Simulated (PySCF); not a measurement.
**C6H5F3O: runs on many settings**

Aim: see how C6H5F3O (`CCC#CC(=O)C(F)(F)F`) answers to the choice of functional, basis, grid and SCF options, and what happens with inputs that are wrong on purpose.

The runs use PySCF 2.14.0, with density-fitted response routines of our own; the level of theory stands in each step. All values are computed, except where a source is named. Atoms count from 0, in the outputs and in this text.

## Step 1: Starting geometry

15 atoms, charge 0, multiplicity 1; geometry from: GFN2-xTB.

Bonds of the start (Å): C0–C1 1.53, C1–C2 1.44, C2–C3 1.21, C3–C4 1.42, C4–O5 1.20, C4–C6 1.57, C6–F7 1.34, C6–F8 1.33, C6–F9 1.34, C0–H10 1.09, C0–H11 1.09, C0–H12 1.09, C1–H13 1.09, C1–H14 1.09.

## Step 2: Shielding tensors: PBE0/pcSseg-1

Job settings and geometry (Å):

```
{"job": {"kind": "nmr", "xc": "PBE0", "basis": "pcSseg-1"}, "charge": 0, "multiplicity": 1}
C     -2.282138     0.964809     0.379854
C     -2.002460    -0.491197     0.003555
C     -0.594138    -0.740856    -0.129351
C      0.596786    -0.914607    -0.230750
C      1.996423    -1.091100    -0.345363
O      2.599978    -2.089088    -0.624857
C      2.741953     0.253428    -0.049996
F      2.462963     0.698845     1.186379
F      4.063633     0.138315    -0.146355
F      2.355237     1.216491    -0.903220
H     -1.893119     1.637226    -0.380451
H     -1.810751     1.210384     1.328056
H     -3.353281     1.123673     0.470877
H     -2.398995    -1.166408     0.767691
H     -2.486505    -0.741925    -0.945120
```

Level: GIAO PBE0/pcSseg-1 NMR shielding, non-relativistic, gas phase.

The run is started by

```sh
$ OMP_NUM_THREADS=1 python probes_run.py task.json out
```

This one command runs all jobs of the session in turn.

The log of the run:

```text
coarse grid: 13960 points
cycle   1  E = -605.2902714463  dE =  1.762e+00  |g| = 1.189e+00  |ddm| = 4.177e+00
cycle   2  E = -604.5235759608  dE =  7.667e-01  |g| = 2.393e+00  |ddm| = 3.777e+00
cycle   3  E = -605.5292742367  dE = -1.006e+00  |g| = 3.225e-01  |ddm| = 2.864e+00
cycle   4  E = -605.5468468160  dE = -1.757e-02  |g| = 1.430e-01  |ddm| = 4.100e-01
cycle   5  E = -605.5503046653  dE = -3.458e-03  |g| = 2.640e-02  |ddm| = 1.326e-01
cycle   6  E = -605.5504135298  dE = -1.089e-04  |g| = 1.424e-02  |ddm| = 2.850e-02
cycle   7  E = -605.5504565592  dE = -4.303e-05  |g| = 4.938e-03  |ddm| = 1.345e-02
cycle   8  E = -605.5504618952  dE = -5.336e-06  |g| = 1.082e-03  |ddm| = 4.591e-03
final grid: 140128 points
cycle   9  E = -605.6407141859  dE = -2.903e-05  |g| = 1.323e-02  |ddm| = 5.644e-02
cycle  10  E = -605.6406121215  dE =  1.021e-04  |g| = 2.643e-02  |ddm| = 3.543e-02
cycle  11  E = -605.6407479804  dE = -1.359e-04  |g| = 2.673e-03  |ddm| = 2.568e-02
cycle  12  E = -605.6407494651  dE = -1.485e-06  |g| = 3.384e-04  |ddm| = 2.309e-03
cycle  13  E = -605.6407494696  dE = -4.420e-09  |g| = 2.659e-04  |ddm| = 4.626e-04
cycle  14  E = -605.6407494848  dE = -1.525e-08  |g| = 8.753e-05  |ddm| = 2.428e-04
cycle  15  E = -605.6407494865  dE = -1.730e-09  |g| = 1.969e-05  |ddm| = 8.115e-05
cycle  16  E = -605.6407494866  dE = -7.503e-11  |g| = 3.868e-06  |ddm| = 1.905e-05
converged SCF energy = -605.6407494866

GIAO shielding tensors (ppm)
atom      isotropic    diamagn.    paramagn.     s11        s22        s33       span
  0 C      171.672     248.199     -76.526    159.734    168.131    187.152     27.418
  1 C      170.917     254.212     -83.295    161.911    169.407    181.433     19.522
  2 C       69.461     264.070    -194.609     -4.559     -1.022    213.965    218.524
  3 C      104.439     262.338    -157.898     25.222     25.244    262.853    237.632
  4 C       14.533     249.635    -235.102    -83.127     38.595     88.131    171.258
  5 O     -328.832     393.732    -722.564   -900.331   -468.089    381.924   1282.255
  6 C       61.025     247.001    -185.976     46.896     55.622     80.556     33.660
  7 F      254.855     476.882    -222.027    173.172    251.508    339.885    166.713
  8 F      274.915     465.630    -190.715    195.899    281.739    347.106    151.207
  9 F      254.748     476.987    -222.240    173.054    251.374    339.816    166.762
 10 H       30.253      30.876      -0.623     26.516     28.633     35.611      9.095
 11 H       30.251      30.835      -0.584     26.521     28.621     35.612      9.092
 12 H       30.498      27.993       2.505     25.860     27.612     38.022     12.163
 13 H       29.019      29.459      -0.441     23.895     27.764     35.397     11.502
 14 H       29.020      29.518      -0.498     23.890     27.766     35.405     11.515
```

Run time: 76 s. Hardware: 1 thread of Intel Xeon at 2.70GHz, shared host; peak memory 0.84 GiB.

The references, computed at this level on geometries of the same kind, shield at (ppm): 1H TMS 31.72, 13C TMS 186.9, 19F CFCl3 170.9, 17O H2O 336.1. Their shielding less the atom's gives the shift. The references are single molecules in the gas phase, so shifts against H2O, NH3, PH3, H3PO4 or CFCl3 are not on the usual liquid scales and can be off by tens of ppm. Atoms listed in one row are averaged.

| atoms | environment | σ (ppm) | δ (ppm) | δ scaled to CDCl3 |
| --- | --- | --- | --- | --- |
| C4 | carbonyl carbon of an ynone | 14.5 | 172.4 | 166.3 |
| C6 | CF3 carbon | 61.0 | 125.9 | 121.0 |
| C2 | alkyne carbon | 69.5 | 117.5 | 112.7 |
| C3 | alkyne carbon | 104.4 | 82.5 | 78.6 |
| C1 | propargylic sp3 CH2 | 170.9 | 16.0 | 13.7 |
| C0 | methyl carbon | 171.7 | 15.3 | 13.0 |
| H13, H14 | hydrogen on a propargylic sp3 CH2 | 29.02 | 2.70 | 2.65 |
| H10, H11, H12 | hydrogen on a methyl carbon | 30.33 | 1.38 | 1.41 |
| O5 | ketone oxygen | -328.8 | 664.9 | – |
| F7, F8, F9 | fluorine of a CF3 group | 261.5 | -90.6 | – |

The scaled column applies a straight-line fit of computed shieldings to shifts measured in CDCl3, and one for carbons that bear F (root-mean-square error 0.16 ppm for H, 1.9 ppm for C).

Charges from the same density, by scheme (e):

| atoms | Mulliken | IAO | Hirshfeld | ESP fit |
| --- | --- | --- | --- | --- |
| C0 | -0.28 | -0.41 | -0.10 | -0.25 |
| C1 | -0.24 | -0.28 | -0.04 | 0.10 |
| C2 | 0.00 | 0.07 | 0.03 | 0.04 |
| C3 | 0.00 | -0.14 | -0.08 | -0.38 |
| C4 | 0.10 | 0.33 | 0.14 | 0.64 |
| O5 | -0.30 | -0.34 | -0.20 | -0.42 |
| C6 | 0.78 | 0.77 | 0.25 | 0.38 |
| F7, F8, F9 | -0.26 | -0.27 | -0.09 | -0.16 |

Mayer bond orders: C0–C1 1.05, C1–C2 1.14, C2–C3 2.35, C3–C4 0.92, C4–O5 1.99, C4–C6 0.97, C6–F7 1.00, C6–F8 1.03, C6–F9 1.00.

## Step 3: TDDFT and polarisability: PBE0/def2-SVPD

Same as in step 2 but for these lines:

```diff
@@ -1,2 +1,2 @@
-{"job": {"kind": "nmr", "xc": "PBE0", "basis": "pcSseg-1"}, "charge": 0, "multiplicity": 1}
+{"job": {"kind": "uv", "xc": "PBE0", "basis": "def2-SVPD", "nstates": 6, "ntriplets": 2}, "charge": 0, "multiplicity": 1}
 C     -2.282138     0.964809     0.379854
```

Method: TDDFT PBE0/def2-SVPD, vertical, gas phase, core orbitals frozen in the response.

The log of the run:

```text
coarse grid: 13960 points
cycle   1  E = -604.9397878479  dE =  1.688e+00  |g| = 1.128e+00  |ddm| = 9.294e+00
cycle   2  E = -604.1993061967  dE =  7.405e-01  |g| = 2.301e+00  |ddm| = 4.696e+00
cycle   3  E = -605.1654976662  dE = -9.662e-01  |g| = 3.103e-01  |ddm| = 3.372e+00
cycle   4  E = -605.1828130123  dE = -1.732e-02  |g| = 1.332e-01  |ddm| = 5.721e-01
cycle   5  E = -605.1859883078  dE = -3.175e-03  |g| = 2.886e-02  |ddm| = 1.901e-01
cycle   6  E = -605.1861237433  dE = -1.354e-04  |g| = 1.547e-02  |ddm| = 5.924e-02
cycle   7  E = -605.1861798069  dE = -5.606e-05  |g| = 4.411e-03  |ddm| = 3.234e-02
cycle   8  E = -605.1861840441  dE = -4.237e-06  |g| = 9.705e-04  |ddm| = 7.731e-03
final grid: 140128 points
cycle   9  E = -605.2764851737  dE = -2.353e-05  |g| = 1.256e-02  |ddm| = 1.474e-01
cycle  10  E = -605.2763908283  dE =  9.435e-05  |g| = 2.493e-02  |ddm| = 3.987e-02
cycle  11  E = -605.2765166592  dE = -1.258e-04  |g| = 2.727e-03  |ddm| = 2.818e-02
cycle  12  E = -605.2765182415  dE = -1.582e-06  |g| = 3.417e-04  |ddm| = 3.715e-03
cycle  13  E = -605.2765182515  dE = -1.004e-08  |g| = 2.349e-04  |ddm| = 8.914e-04
cycle  14  E = -605.2765182638  dE = -1.226e-08  |g| = 8.444e-05  |ddm| = 4.209e-04
cycle  15  E = -605.2765182654  dE = -1.635e-09  |g| = 1.820e-05  |ddm| = 1.497e-04
cycle  16  E = -605.2765182655  dE = -6.639e-11  |g| = 3.646e-06  |ddm| = 4.291e-05
converged SCF energy = -605.2765182655

Static polarisability (au): isotropic 79.571, principal 55.895 67.801 115.018

Singlet excitations
state   eV       nm        f      main configurations
  1   3.9472    314.1   0.00031   H->L 0.88, H-1->L 0.11
  2   4.4363    279.5   0.00006   H-1->L 0.88, H->L 0.11
  3   5.4469    227.6   0.19345   H-2->L 0.86
  4   6.8513    181.0   0.00024   H-2->L+1 0.82, H-2->L+2 0.14
  5   7.3288    169.2   0.00049   H->L+1 0.66, H-1->L+1 0.23
  6   7.5238    164.8   0.11786   H-3->L 0.76, H-1->L+1 0.16

Triplet excitations (Tamm-Dancoff, eV): 3.3351 3.7367
```

Wall time 1.7 min (1 thread of Intel Xeon at 2.70GHz, shared host); peak memory 1 GiB.

The orbitals next to the gap, with their largest atomic shares:

| orbital | eV | atoms |
| --- | --- | --- |
| HOMO−3 | -11.04 | C0 35 %, C1 16 %, H10 14 % |
| HOMO−2 | -8.83 | C3 35 %, C2 30 %, O5 12 % |
| HOMO−1 | -8.76 | C3 29 %, C2 27 %, O5 12 % |
| HOMO | -8.66 | O5 54 %, C3 14 %, C2 10 % |
| LUMO | -2.56 | O5 29 %, C4 28 %, C2 17 % |
| LUMO+1 | -0.12 | C3 20 %, C2 20 %, C1 13 % |
| LUMO+2 | 0.55 | C2 25 %, C3 16 %, C1 14 % |

With each of the 6 states as a Gaussian band of 0.4 eV half-width at 1/e, the curve within the window shown has maxima at 227 nm (ε 7,800), 164 nm (ε 4,800) L/(mol cm). Beyond the last state computed it falls off for lack of states. The curve at chosen wavelengths:

```tsv
nm	ε (L/mol/cm)
158	2723
166	4622
175	1307
183	134
192	23
200	262
209	1946
217	5229
226	7795
234	6687
242	3908
251	1479
259	481
268	110
276	28
285	11
293	10
301	12
310	13
318	13
327	11
335	9
344	6
352	4
361	2
369	1
```

Ground-state properties from the same run:

| property | computed |
| --- | --- |
| dipole moment (D) | 4.98 |
| polarisability (Å³) | 11.79 |
| HOMO–LUMO gap (eV) | 6.10 |
| −ε(HOMO) (eV) | 8.66 |

## Step 4: NMR shieldings: PBE/pcSseg-0

Same as in step 3 but for these lines:

```diff
@@ -1,2 +1,2 @@
-{"job": {"kind": "uv", "xc": "PBE0", "basis": "def2-SVPD", "nstates": 6, "ntriplets": 2}, "charge": 0, "multiplicity": 1}
+{"job": {"kind": "nmr", "xc": "PBE", "basis": "pcSseg-0", "pop": true, "scf": {"max_cycle": 70}}, "charge": 4, "multiplicity": 1}
 C     -2.282138     0.964809     0.379854
```

Level: GIAO PBE/pcSseg-0 NMR shielding, non-relativistic, gas phase.

The log of the run:

```text
final grid: 140128 points
cycle   1  E = -600.6223392841  dE =  4.973e+00  |g| = 1.584e+00  |ddm| = 4.472e+00
cycle   2  E = -578.7428460329  dE =  2.188e+01  |g| = 7.986e+00  |ddm| = 1.240e+01
cycle   3  E = -599.6160451853  dE = -2.087e+01  |g| = 2.627e+00  |ddm| = 1.133e+01
cycle   4  E = -597.3036389653  dE =  2.312e+00  |g| = 3.491e+00  |ddm| = 3.504e+00
cycle   5  E = -598.6535487255  dE = -1.350e+00  |g| = 2.236e+00  |ddm| = 2.952e+00
cycle   6  E = -599.7800412482  dE = -1.126e+00  |g| = 2.069e+00  |ddm| = 3.006e+00
cycle   7  E = -599.9984751277  dE = -2.184e-01  |g| = 1.575e+00  |ddm| = 2.996e+00
cycle   8  E = -601.3842048021  dE = -1.386e+00  |g| = 7.202e-01  |ddm| = 2.623e+00
cycle   9  E = -600.9144129747  dE =  4.698e-01  |g| = 1.140e+00  |ddm| = 2.388e+00
cycle  10  E = -601.4795498508  dE = -5.651e-01  |g| = 4.492e-01  |ddm| = 1.988e+00
[... 50 cycles left out ...]
cycle  61  E = -601.0955979108  dE =  3.054e-03  |g| = 9.322e-01  |ddm| = 7.642e-01
cycle  62  E = -601.4113733938  dE = -3.158e-01  |g| = 5.620e-01  |ddm| = 1.628e+00
cycle  63  E = -601.3128795714  dE =  9.849e-02  |g| = 8.123e-01  |ddm| = 1.730e+00
cycle  64  E = -599.5806582531  dE =  1.732e+00  |g| = 2.687e+00  |ddm| = 2.774e+00
cycle  65  E = -600.1935789862  dE = -6.129e-01  |g| = 1.537e+00  |ddm| = 2.764e+00
cycle  66  E = -598.6756402602  dE =  1.518e+00  |g| = 3.011e+00  |ddm| = 2.871e+00
cycle  67  E = -601.1975150477  dE = -2.522e+00  |g| = 9.906e-01  |ddm| = 2.725e+00
cycle  68  E = -598.9876785119  dE =  2.210e+00  |g| = 2.852e+00  |ddm| = 2.647e+00
cycle  69  E = -601.4217112038  dE = -2.434e+00  |g| = 4.747e-01  |ddm| = 2.549e+00
cycle  70  E = -600.8880190021  dE =  5.337e-01  |g| = 1.171e+00  |ddm| = 2.137e+00
SCF not converged, last energy = -600.8880190021
```

It took 98 s on 1 thread of Intel Xeon at 2.70GHz, shared host; peak memory 0.49 GiB.

**What went wrong.** After 70 cycles the gradient is still 1.2e+00. Numbers printed on the way are no properties of the molecule.

## Step 5: NMR shieldings: PBE0/pcSseg-1

Same as in step 4 but for these lines:

```diff
@@ -1,2 +1,2 @@
-{"job": {"kind": "nmr", "xc": "PBE", "basis": "pcSseg-0", "pop": true, "scf": {"max_cycle": 70}}, "charge": 4, "multiplicity": 1}
+{"job": {"kind": "nmr", "xc": "PBE0", "basis": "pcSseg-1", "pop": true, "scf": {"max_cycle": 61}}, "charge": 0, "multiplicity": 5}
 C     -2.282138     0.964809     0.379854
```

Level: PBE0/pcSseg-1.

The log of the run:

```text
NotImplementedError: this response code serves closed shells only; the SCF ended at -605.28669215 Eh with <S^2> = 6.0173
```

Wall time 2.3 min (1 thread of Intel Xeon at 2.70GHz, shared host); peak memory 0.79 GiB.

Why it failed: The input makes an open shell, and this response code serves closed shells alone. Cure: restore the closed-shell charge and spin, or use an unrestricted response code.

(Continued in part 2 of 2.)
